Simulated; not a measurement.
**A two-dimensional sheet of Hf₂NO₂ of the M2XT2-fcc type: a line through a two-coordinate scan**

Aim: follow the energy of a two-dimensional sheet of Hf₂NO₂ of the M2XT2-fcc type (5 atoms in the cell) along one coordinate, thickness: height of O4 above O5, all heights scaled alike, with the other held at lattice constant a of the sheet (both vectors scaled alike) = 3.300 Å.

Program: an electronic-structure code. Level of theory: DFT PBE+D3(BJ), scalar-relativistic, plane waves, PAW. These are calculated values, not measurements.

18 further runs of the same task are left out: 18 set aside as unsound or not needed. Runs told in other sessions of the task aren't counted.

### 1 The structure to begin with

The structure is trigonal, space group P-3m1 (No. 164). Conventional cell: a = 3.300 Å, b = 3.300 Å, c = 34.000 Å, α = 90.00°, β = 90.00°, γ = 120.00°. Around Hf (site symmetry 3m) lie 3 O at 2.12 Å and 3 N at 2.27 Å. N (site symmetry -3m) has 6 Hf at 2.27 Å in its first shell of neighbours. O (site symmetry 3m) is surrounded by 3 Hf at 2.12 Å.

Structure file:

```
Hf N O
1.0
     3.30000    0.00000    0.00000
    -1.65000    2.85788    0.00000
     0.00000    0.00000   34.00000
Hf N O
2 1 2
Direct
  0.33333 0.66667 0.53656
  0.66667 0.33333 0.46344
  0.00000 0.00000 0.50000
  0.66667 0.33333 0.56368
  0.33333 0.66667 0.43632
```

This is the geometry of the first run shown, built on a cell relaxed beforehand with the same method.

### 2 What is varied

Atoms count from 1 in the order of the input.

The lattice constant and the thickness of a sheet are varied, nothing relaxed.

The axes are (1) lattice constant a of the sheet (both vectors scaled alike): 7 values from 2.957 to 3.471 Å; (2) thickness: height of O4 above O5, all heights scaled alike: 7 values from 4.169 to 5.137 Å.

Nothing else is relaxed. Points are written as (first, second).

### 3 The run at (3.300 Å, 4.330 Å)

The sheet is isolated along c: the input cuts the Coulomb interaction between periodic copies.

Contents of input.yaml:

```yaml
crystal:
  lattice:
    - [3.3, 0.0, 0.0]
    - [-1.65, 2.8578838325, 0.0]
    - [0.0, 0.0, 34.0]
  atoms:
    - { symbol: Hf, position: [0.3333333333, 0.6666666667, 0.5365580165] }
    - { symbol: Hf, position: [0.6666666667, 0.3333333333, 0.4634419835] }
    - { symbol: "N", position: [0.0, 0.0, 0.5] }
    - { symbol: O, position: [0.6666666667, 0.3333333333, 0.5636764706] }
    - { symbol: O, position: [0.3333333333, 0.6666666667, 0.4363235294] }
  periodic: [true, true, false]
basis:
  ecutwfc: 420
kpoints:
  mp_grid: { grid: [12, 12, 1] }
hamiltonian:
  xc: pbe
  pseudopotentials: { kind: paw, paw: { folder: soft_1 } }
  dispersion: d3bj
scf:
  occupations: { method: gaussian, width: 0.1 }
output:
  forces: true
  stress: true
  eigenvalues: true
```

Started as:

```sh
$ dft run input.yaml --threads 1 --pin off --max-ram 3072MiB --backend cpu --events-out ev --progress --plain --runs-dir out
```

Log, cut to the lines that bear on the results:

```text
Warning: RAYON_NUM_THREADS=1 ignored (pool sized by the plan → 1); use --threads N
[...]
Pseudopotentials: kind: paw
Pseudopotential: Hf, paw, valence charge 26, recommended cutoff 420 eV (normal), <dir>
Pseudopotential: N, paw, valence charge 5, recommended cutoff 420 eV (normal), <dir>
Pseudopotential: O, paw, valence charge 6, recommended cutoff 420 eV (normal), <dir>
Functional definition: PBE
[...]
Crystal: 5 atoms, lattice volume = 320.655 Å³
Basis set: ecut = 420 eV, 6389 PW (Γ), exchange–correlation on 48×48×480 points (8 copies of the dense FFT grid, shifted against one another)
Bands: 42, of which v1, the nominal top of the filled ones, is band 35 counted from 1 (34 counted from 0)
Symmetry: 12 space group operations
Space group: P-3m1 (ITA 164), of the structure as read, at distance tolerance 6.8e-5 Å
k-points: 19 of 144
[...]
SCF iter   1: F=—  HF=-32977.640880 eV  |F-HF|=—  |Δ(HF+E_count)|=         —  Δρ=7.75e-2  dr2=2.22e1  ethr=3.10e-3  ⟨swp⟩=12.2  Hψ=4848  notcnv=0
[...]
SCF iter  11: F=-32971.630388 eV  HF=-32971.630387 eV  |F-HF|=2.85e-7  |Δ(HF+E_count)|=   2.31e-7  Δρ=3.04e-6  dr2=2.08e-8  ethr=1.45e-10  ⟨swp⟩=25.3  Hψ=7895  notcnv=0
[...]
SCF converged after 11 iterations
Free energy (F): -32971.630388 eV
[...]
E sigma→0 (E₀):  -32971.624496 eV
Entropy (-TS):   -0.011784 eV (-2.357 meV/atom)
Fermi energy:    -4.357345 eV
[...]
--- Forces (eV/Å), atoms counted from 1 ---
  atom   1  Hf     0.00000000    -0.00000000     1.39593574
  atom   2  Hf    -0.00000000     0.00000000    -1.39593574
  atom   3  N      0.00000000    -0.00000000     0.00000000
  atom   4  O      0.00000000    -0.00000000     0.39833095
  atom   5  O     -0.00000000     0.00000000    -0.39833095
[...]
--- 2D stress c σ (N/m, compression-positive) ---
       -4.538777      -0.000000       0.000000
        0.000000      -4.538777       0.000000
        0.000000       0.000000       0.000000
  P = ½ c Tr σ = -4.5388 N/m
--- Band table (eV; the first three rows and the last of 19) ---
[...]
  ° read free of the cell's end (the report's vacuum.weakly_bound_levels)
```

Run time: 23 s. Hardware: 1 thread of Arm Neoverse V2, shared host; peak memory 0.59 GiB.

This gives work function 4.36 eV.

### 4 Point (3.300 Å, 4.492 Å)

Contents of input.yaml:

```yaml
crystal:
  lattice:
    - [3.3, 0.0, 0.0]
    - [-1.65, 2.8578838325, 0.0]
    - [0.0, 0.0, 34.0]
  atoms:
    - { symbol: Hf, position: [0.3333333333, 0.6666666667, 0.537925776] }
    - { symbol: Hf, position: [0.6666666667, 0.3333333333, 0.462074224] }
    - { symbol: "N", position: [0.0, 0.0, 0.5] }
    - { symbol: O, position: [0.6666666667, 0.3333333333, 0.5660588235] }
    - { symbol: O, position: [0.3333333333, 0.6666666667, 0.4339411765] }
  periodic: [true, true, false]
basis:
  ecutwfc: 420
kpoints:
  mp_grid: { grid: [12, 12, 1] }
hamiltonian:
  xc: pbe
  pseudopotentials: { kind: paw, paw: { folder: soft_1 } }
  dispersion: d3bj
scf:
  occupations: { method: gaussian, width: 0.1 }
output:
  forces: true
  stress: true
  eigenvalues: true
```

Started as:

```sh
$ dft run input.yaml --threads 1 --pin off --max-ram 3072MiB --backend cpu --events-out ev --progress --plain --runs-dir out
```

Log, cut to the lines that bear on the results:

```text
Warning: RAYON_NUM_THREADS=1 ignored (pool sized by the plan → 1); use --threads N
[...]
[... 5 set-up lines as earlier in the session ...]
[...]
Crystal: 5 atoms, lattice volume = 320.655 Å³
Basis set: ecut = 420 eV, 6389 PW (Γ), exchange–correlation on 48×48×480 points (8 copies of the dense FFT grid, shifted against one another)
Bands: 42, of which v1, the nominal top of the filled ones, is band 35 counted from 1 (34 counted from 0)
[... 2 set-up lines as earlier in the session ...]
k-points: 19 of 144
[...]
SCF iter  11: F=-32971.751454 eV  HF=-32971.751454 eV  |F-HF|=1.19e-7  |Δ(HF+E_count)|=   4.82e-7  Δρ=2.83e-6  dr2=1.75e-8  ethr=1.00e-12  ⟨swp⟩=12.6  Hψ=11520  notcnv=0
[...]
SCF converged after 11 iterations
Free energy (F): -32971.751454 eV
[...]
E sigma→0 (E₀):  -32971.744761 eV
Entropy (-TS):   -0.013386 eV (-2.677 meV/atom)
Fermi energy:    -4.478356 eV
[...]
--- Forces (eV/Å), atoms counted from 1 ---
  atom   1  Hf     0.00000000    -0.00000000     0.78056423
  atom   2  Hf    -0.00000000     0.00000000    -0.78056423
  atom   3  N      0.00000000     0.00000000     0.00000000
  atom   4  O     -0.00000000    -0.00000000    -0.13886917
  atom   5  O      0.00000000     0.00000000     0.13886917
[...]
--- 2D stress c σ (N/m, compression-positive) ---
       -7.546592       0.000000       0.000000
        0.000000      -7.546592       0.000000
        0.000000       0.000000       0.000000
  P = ½ c Tr σ = -7.5466 N/m
--- Band table (eV; the first three rows and the last of 19) ---
[...]
  ° read free of the cell's end (the report's vacuum.weakly_bound_levels)
```

It took 25 s on 1 thread of Arm Neoverse V2, shared host; peak memory 0.59 GiB.

Read from this run: work function 4.48 eV.

### 5 The run at (3.300 Å, 4.653 Å)

Contents of input.yaml:

```yaml
crystal:
  lattice:
    - [3.3, 0.0, 0.0]
    - [-1.65, 2.8578838325, 0.0]
    - [0.0, 0.0, 34.0]
  atoms:
    - { symbol: Hf, position: [0.3333333333, 0.6666666667, 0.5392850926] }
    - { symbol: Hf, position: [0.6666666667, 0.3333333333, 0.4607149074] }
    - { symbol: "N", position: [0.0, 0.0, 0.5] }
    - { symbol: O, position: [0.6666666667, 0.3333333333, 0.5684264706] }
    - { symbol: O, position: [0.3333333333, 0.6666666667, 0.4315735294] }
  periodic: [true, true, false]
basis:
  ecutwfc: 420
kpoints:
  mp_grid: { grid: [12, 12, 1] }
hamiltonian:
  xc: pbe
  pseudopotentials: { kind: paw, paw: { folder: soft_1 } }
  dispersion: d3bj
scf:
  occupations: { method: gaussian, width: 0.1 }
output:
  forces: true
  stress: true
  eigenvalues: true
```

Started as:

```sh
$ dft run input.yaml --threads 1 --pin off --max-ram 3072MiB --backend cpu --events-out ev --progress --plain --runs-dir out
```

Log, cut to the lines that bear on the results:

```text
Warning: RAYON_NUM_THREADS=1 ignored (pool sized by the plan → 1); use --threads N
[...]
[... 5 set-up lines as earlier in the session ...]
[...]
Crystal: 5 atoms, lattice volume = 320.655 Å³
Basis set: ecut = 420 eV, 6389 PW (Γ), exchange–correlation on 48×48×480 points (8 copies of the dense FFT grid, shifted against one another)
Bands: 42, of which v1, the nominal top of the filled ones, is band 35 counted from 1 (34 counted from 0)
[... 2 set-up lines as earlier in the session ...]
k-points: 19 of 144
[...]
SCF iter   1: F=—  HF=-32977.597461 eV  |F-HF|=—  |Δ(HF+E_count)|=         —  Δρ=7.65e-2  dr2=2.22e1  ethr=3.10e-3  ⟨swp⟩=11.5  Hψ=4639  notcnv=0
[...]
WARN: eigensolver did not converge (k=0): 1 band(s) unlocked after 104 sweeps at occupation × residual norm < 6.67e-6 eV (lowest unlocked band 10, counted from 0, weighed at 2.000 electrons; max residual 5.20e-5 eV among the unlocked bands, 5.20e-5 eV over every band, not weighted by [...]
SCF converged after 11 iterations
Free energy (F): -32971.735822 eV
[...]
E sigma→0 (E₀):  -32971.728659 eV
Entropy (-TS):   -0.014326 eV (-2.865 meV/atom)
Fermi energy:    -4.599567 eV
[...]
--- Forces (eV/Å), atoms counted from 1 ---
  atom   1  Hf     0.00000000    -0.00000000     0.28425370
  atom   2  Hf    -0.00000000     0.00000000    -0.28425370
  atom   3  N     -0.00000000     0.00000000     0.00000000
  atom   4  O     -0.00000000    -0.00000000    -0.65207909
  atom   5  O      0.00000000     0.00000000     0.65207909
[...]
--- 2D stress c σ (N/m, compression-positive) ---
      -10.066086       0.000000       0.000000
        0.000000     -10.066086       0.000000
        0.000000       0.000000       0.000000
  P = ½ c Tr σ = -10.0661 N/m
--- Band table (eV; the first three rows and the last of 19) ---
[...]
  ° read free of the cell's end (the report's vacuum.weakly_bound_levels)
```

Run time: 31 s. Hardware: 1 thread of Arm Neoverse V2, shared host; peak memory 0.61 GiB.

Read from this run: work function 4.60 eV.

### 6 Grid point (3.300 Å, 4.814 Å)

Contents of input.yaml:

```yaml
crystal:
  lattice:
    - [3.3, 0.0, 0.0]
    - [-1.65, 2.8578838325, 0.0]
    - [0.0, 0.0, 34.0]
  atoms:
    - { symbol: Hf, position: [0.3333333333, 0.6666666667, 0.5406444091] }
    - { symbol: Hf, position: [0.6666666667, 0.3333333333, 0.4593555909] }
    - { symbol: "N", position: [0.0, 0.0, 0.5] }
    - { symbol: O, position: [0.6666666667, 0.3333333333, 0.5707941176] }
    - { symbol: O, position: [0.3333333333, 0.6666666667, 0.4292058824] }
  periodic: [true, true, false]
basis:
  ecutwfc: 420
kpoints:
  mp_grid: { grid: [12, 12, 1] }
hamiltonian:
  xc: pbe
  pseudopotentials: { kind: paw, paw: { folder: soft_1 } }
  dispersion: d3bj
scf:
  occupations: { method: gaussian, width: 0.1 }
output:
  forces: true
  stress: true
  eigenvalues: true
```

Started as:

```sh
$ dft run input.yaml --threads 1 --pin off --max-ram 3072MiB --backend cpu --events-out ev --progress --plain --runs-dir out
```

Log, cut to the lines that bear on the results:

```text
Warning: RAYON_NUM_THREADS=1 ignored (pool sized by the plan → 1); use --threads N
[...]
[... 5 set-up lines as earlier in the session ...]
[...]
Crystal: 5 atoms, lattice volume = 320.655 Å³
Basis set: ecut = 420 eV, 6389 PW (Γ), exchange–correlation on 48×48×480 points (8 copies of the dense FFT grid, shifted against one another)
Bands: 42, of which v1, the nominal top of the filled ones, is band 35 counted from 1 (34 counted from 0)
[... 2 set-up lines as earlier in the session ...]
k-points: 19 of 144
[...]
SCF iter   1: F=—  HF=-32977.416219 eV  |F-HF|=—  |Δ(HF+E_count)|=         —  Δρ=7.62e-2  dr2=2.24e1  ethr=3.10e-3  ⟨swp⟩=11.6  Hψ=4609  notcnv=0
[...]
SCF iter  11: F=-32971.598660 eV  HF=-32971.598660 eV  |F-HF|=5.63e-8  |Δ(HF+E_count)|=   1.41e-7  Δρ=2.03e-6  dr2=7.11e-9  ethr=1.45e-10  ⟨swp⟩=27.6  Hψ=7416  notcnv=0
[...]
SCF converged after 11 iterations
Free energy (F): -32971.598660 eV
[...]
E sigma→0 (E₀):  -32971.591510 eV
Entropy (-TS):   -0.014300 eV (-2.860 meV/atom)
Fermi energy:    -4.723630 eV
[...]
--- Forces (eV/Å), atoms counted from 1 ---
  atom   1  Hf     0.00000000    -0.00000000    -0.09990884
  atom   2  Hf     0.00000000     0.00000000     0.09990884
  atom   3  N      0.00000000     0.00000000     0.00000000
  atom   4  O     -0.00000000    -0.00000000    -1.14351069
  atom   5  O      0.00000000     0.00000000     1.14351069
[...]
--- 2D stress c σ (N/m, compression-positive) ---
      -12.180398       0.000000       0.000000
        0.000000     -12.180398       0.000000
        0.000000       0.000000       0.000000
  P = ½ c Tr σ = -12.1804 N/m
--- Band table (eV; the first three rows and the last of 19) ---
[...]
```

It took 22 s on 1 thread of Arm Neoverse V2, shared host; peak memory 0.59 GiB.

From the log: work function 4.72 eV.

### 7 The run at (3.300 Å, 5.137 Å)

Contents of input.yaml:

```yaml
crystal:
  lattice:
    - [3.3, 0.0, 0.0]
    - [-1.65, 2.8578838325, 0.0]
    - [0.0, 0.0, 34.0]
  atoms:
    - { symbol: Hf, position: [0.3333333333, 0.6666666667, 0.5433714852] }
    - { symbol: Hf, position: [0.6666666667, 0.3333333333, 0.4566285148] }
    - { symbol: "N", position: [0.0, 0.0, 0.5] }
    - { symbol: O, position: [0.6666666667, 0.3333333333, 0.5755441176] }
    - { symbol: O, position: [0.3333333333, 0.6666666667, 0.4244558824] }
  periodic: [true, true, false]
basis:
  ecutwfc: 420
kpoints:
  mp_grid: { grid: [12, 12, 1] }
hamiltonian:
  xc: pbe
  pseudopotentials: { kind: paw, paw: { folder: soft_1 } }
  dispersion: d3bj
scf:
  occupations: { method: gaussian, width: 0.1 }
output:
  forces: true
  stress: true
  eigenvalues: true
```

Started as:

```sh
$ dft run input.yaml --threads 1 --pin off --max-ram 3072MiB --backend cpu --events-out ev --progress --plain --runs-dir out
```

Log, cut to the lines that bear on the results:

```text
Warning: RAYON_NUM_THREADS=1 ignored (pool sized by the plan → 1); use --threads N
[...]
[... 5 set-up lines as earlier in the session ...]
[...]
Crystal: 5 atoms, lattice volume = 320.655 Å³
Basis set: ecut = 420 eV, 6389 PW (Γ), exchange–correlation on 48×48×480 points (8 copies of the dense FFT grid, shifted against one another)
Bands: 42, of which v1, the nominal top of the filled ones, is band 35 counted from 1 (34 counted from 0)
[... 2 set-up lines as earlier in the session ...]
k-points: 19 of 144
[...]
SCF iter   1: F=—  HF=-32976.795449 eV  |F-HF|=—  |Δ(HF+E_count)|=         —  Δρ=7.58e-2  dr2=2.31e1  ethr=3.10e-3  ⟨swp⟩=11.2  Hψ=4550  notcnv=0
[...]
SCF iter  11: F=-32971.011060 eV  HF=-32971.011060 eV  |F-HF|=5.99e-8  |Δ(HF+E_count)|=   6.68e-8  Δρ=1.24e-6  dr2=3.48e-9  ethr=1.45e-10  ⟨swp⟩=21.8  Hψ=6058  notcnv=0
[...]
SCF converged after 11 iterations
Free energy (F): -32971.011060 eV
[...]
E sigma→0 (E₀):  -32971.004989 eV
Entropy (-TS):   -0.012142 eV (-2.428 meV/atom)
Fermi energy:    -4.994693 eV
[...]
--- Forces (eV/Å), atoms counted from 1 ---
  atom   1  Hf    -0.00000000    -0.00000000    -0.56597974
  atom   2  Hf     0.00000000     0.00000000     0.56597974
  atom   3  N     -0.00000000    -0.00000000     0.00000000
  atom   4  O     -0.00000000    -0.00000000    -2.06145693
  atom   5  O      0.00000000     0.00000000     2.06145693
[...]
--- 2D stress c σ (N/m, compression-positive) ---
      -15.381543       0.000000       0.000000
        0.000000     -15.381543       0.000000
        0.000000       0.000000       0.000000
  P = ½ c Tr σ = -15.3815 N/m
--- Band table (eV; the first three rows and the last of 19) ---
[...]
```

It took 21 s on 1 thread of Arm Neoverse V2, shared host; peak memory 0.59 GiB.

From the log: work function 4.99 eV.

### 8 Results

| thickness: height of O4 above O5, all heights scaled alike (Å) | step | energy (meV/atom) | slope (meV/atom per Å) | work function of the top face (eV) |
| --- | --- | --- | --- | --- |
| 4.169 | – | 78 | −433 | 4.24 |
| 4.330 | 3 | 24 | −240 | 4.36 |
| 4.492 | 4 | 0 | −62 | 4.48 |
| 4.653 | 5 | 3.1 | 98 | 4.60 |
| 4.814 | 6 | 31 | 240 | 4.72 |
| 4.976 | – | 80 | 367 | 4.85 |
| 5.137 | 7 | 148 | 477 | 4.99 |

Energies count from the lowest point of the line. Rows without a step come from runs not printed here or follow by symmetry. Slopes come from the forces (and the stress, where the cell changes), not from differences of energies.

The lowest point computed on the line is at 4.492 Å. Energies and slopes round the minimum, fitted together, put the minimum at 4.5521 Å, with a curvature of about 1000 meV/atom per Å². The highest point computed, at 5.137 Å, lies 148 meV/atom above the lowest. This is one cut through a surface in two coordinates; the map's lowest point lies off it. Spin-orbit coupling is left out for Hf. Spin polarisation is off in the runs that give these values; a magnetic solution could lie lower.
